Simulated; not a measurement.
Run this with the program, Python API and show what comes out.

Script `freq_ch3bn2o.py`:
```python
# -*- coding: utf-8 -*-
"""Harmonic frequencies of CH3BN2O at its relaxed geometry."""

import dft
import numpy as np

GEOMETRY = """
N     1.85080   -1.87860    1.13530
C     0.99980   -1.10930    0.70800
B    -0.08850   -0.14060    0.14510
N     0.42160    1.26960   -0.27780
O    -1.45000   -0.57130    0.05460
H    -0.22410    1.94560    0.28560
H     0.08400    1.36930   -1.26790
H    -1.50150   -0.94190   -0.83870
"""


def main():
    mol = dft.Crystal.molecule()
    for line in GEOMETRY.strip().splitlines():
        symbol, *xyz = line.split()
        mol = mol.atom(symbol, [float(v) for v in xyz])

    calculation = mol.calculation()
    calculation = calculation.basis(gaussian="def2-SVP").functional("b3lyp")
    symbols = [site.symbol for site in mol.cartesian_sites]
    start = np.array([site.position_ang for site in mol.cartesian_sites], dtype=float)
    def progress(event):
        if event["event"] == "relax_step":
            row = event["data"]
            print(f"step {row['step']:3d}  E = {row['lagrangian_ev']:.6f} eV  largest force component {row['allowed_force_max_ev_ang']:.4f} eV/A")


    rep = calculation.relax(force_tolerance=0.003).session().plan().execute(on_event=progress).report
    end = np.array(rep["positions_ang"])

    print("final positions (A) and the move of each atom")
    for symbol, xyz, old in zip(symbols, end, start):
        print(f"{symbol:2s} {xyz[0]:10.5f} {xyz[1]:10.5f} {xyz[2]:10.5f}   {np.linalg.norm(xyz - old):7.4f}")

    # frequencies need a stationary point, so they are taken at the relaxed geometry
    minimum = dft.Crystal.molecule()
    for symbol, place in zip(symbols, end):
        minimum = minimum.atom(symbol, place.tolist())
    vibrating = minimum.calculation()
    vibrating = vibrating.basis(gaussian="def2-SVP").functional("b3lyp")
    vibrating = vibrating.phonons(temperatures=(100, 500, 100))
    vib = vibrating.run(threads=1, backend="cpu").report["vibrations"]
    sums = vib["harmonic_sums"]
    modes = [m["omega_inv_cm"] for m in sums["modes_at_gamma"] if m["rigid_motion"] == "no"]
    for number, w in enumerate(modes, start=1):
        print(f"mode {number:2d} {w:9.1f} 1/cm {w / 8065.544 * 1000:8.2f} meV")
    print("imaginary modes:", sum(w < 0 for w in modes), " zero-point energy:", round(sums["zero_point_energy_ev"], 4), "eV")
    print("T (K)   F_vib (eV)   S_vib (meV/K)   C_vib (meV/K)")
    for row in zip(sums["temperatures_k"], sums["vibrational_free_energy_ev"], vib["entropy_ev_per_k"], vib["heat_capacity_ev_per_k"]):
        print(f"{row[0]:6.1f} {row[1]:11.4f} {1000 * row[2]:13.4f} {1000 * row[3]:15.4f}")


if __name__ == "__main__":
    main()
```

```console
$ python freq_ch3bn2o.py
step   1  E = -6784.561527 eV  largest force component 4.3257 eV/A
step   2  E = -6785.048850 eV  largest force component 1.2688 eV/A
step   3  E = -6785.126810 eV  largest force component 0.4932 eV/A
step   4  E = -6785.214000 eV  largest force component 1.2904 eV/A
step   5  E = -6785.371343 eV  largest force component 2.4426 eV/A
step   6  E = -6785.687261 eV  largest force component 2.2885 eV/A
step   7  E = -6786.049406 eV  largest force component 2.7383 eV/A
step   8  E = -6786.404809 eV  largest force component 1.2427 eV/A
step   9  E = -6786.599169 eV  largest force component 0.4892 eV/A
step  10  E = -6786.635488 eV  largest force component 0.2594 eV/A
step  11  E = -6786.557908 eV  largest force component 2.9014 eV/A
step  12  E = -6786.648270 eV  largest force component 0.1382 eV/A
step  13  E = -6786.649728 eV  largest force component 0.0540 eV/A
step  14  E = -6786.649867 eV  largest force component 0.0081 eV/A
step  15  E = -6786.649871 eV  largest force component 0.0038 eV/A
step  16  E = -6786.649871 eV  largest force component 0.0002 eV/A
final positions (A) and the move of each atom
N     1.55102   -1.66236    1.32892    0.4173
C     0.82979   -0.98267    0.72479    0.2127
B    -0.16423   -0.08780   -0.09833    0.2604
N     0.10932    1.27565   -0.23686    0.3150
O    -1.27665   -0.63551   -0.66820    0.7461
H     0.91982    1.72591    0.16672    1.1709
H    -0.50359    1.89138   -0.75891    0.9364
H    -1.37338   -1.58180   -0.51394    0.7289
mode  1     168.5 1/cm    20.89 meV
mode  2     258.5 1/cm    32.05 meV
mode  3     375.2 1/cm    46.52 meV
mode  4     427.1 1/cm    52.96 meV
mode  5     484.7 1/cm    60.10 meV
mode  6     524.3 1/cm    65.01 meV
mode  7     587.0 1/cm    72.78 meV
mode  8     645.5 1/cm    80.03 meV
mode  9     685.8 1/cm    85.03 meV
mode 10     904.2 1/cm   112.11 meV
mode 11    1008.9 1/cm   125.09 meV
mode 12    1307.2 1/cm   162.08 meV
mode 13    1452.7 1/cm   180.11 meV
mode 14    1604.7 1/cm   198.96 meV
mode 15    2350.9 1/cm   291.48 meV
mode 16    3603.2 1/cm   446.74 meV
mode 17    3712.6 1/cm   460.31 meV
mode 18    3882.8 1/cm   481.41 meV
imaginary modes: 0  zero-point energy: 1.4868 eV
T (K)   F_vib (eV)   S_vib (meV/K)   C_vib (meV/K)
 100.0      1.4857        0.0435          0.1118
 200.0      1.4743        0.1971          0.3615
 300.0      1.4452        0.3850          0.5690
 400.0      1.3974        0.5707          0.7210
 500.0      1.3315        0.7444          0.8348
```

These settings explore the input space; basis and method may be short of convergence. The frequencies are harmonic and unscaled, in a modest basis. The result belongs to the one conformer reached from this start, and soft torsions count as harmonic oscillators. b3lyp holds the VWN-RPA fit, as in Gaussian; the form of ORCA and Turbomole is b3lyp5. Wall time of the script: 2.6 min on 1 thread of Arm Neoverse V1 (shared host), peak memory 0.24 GiB.
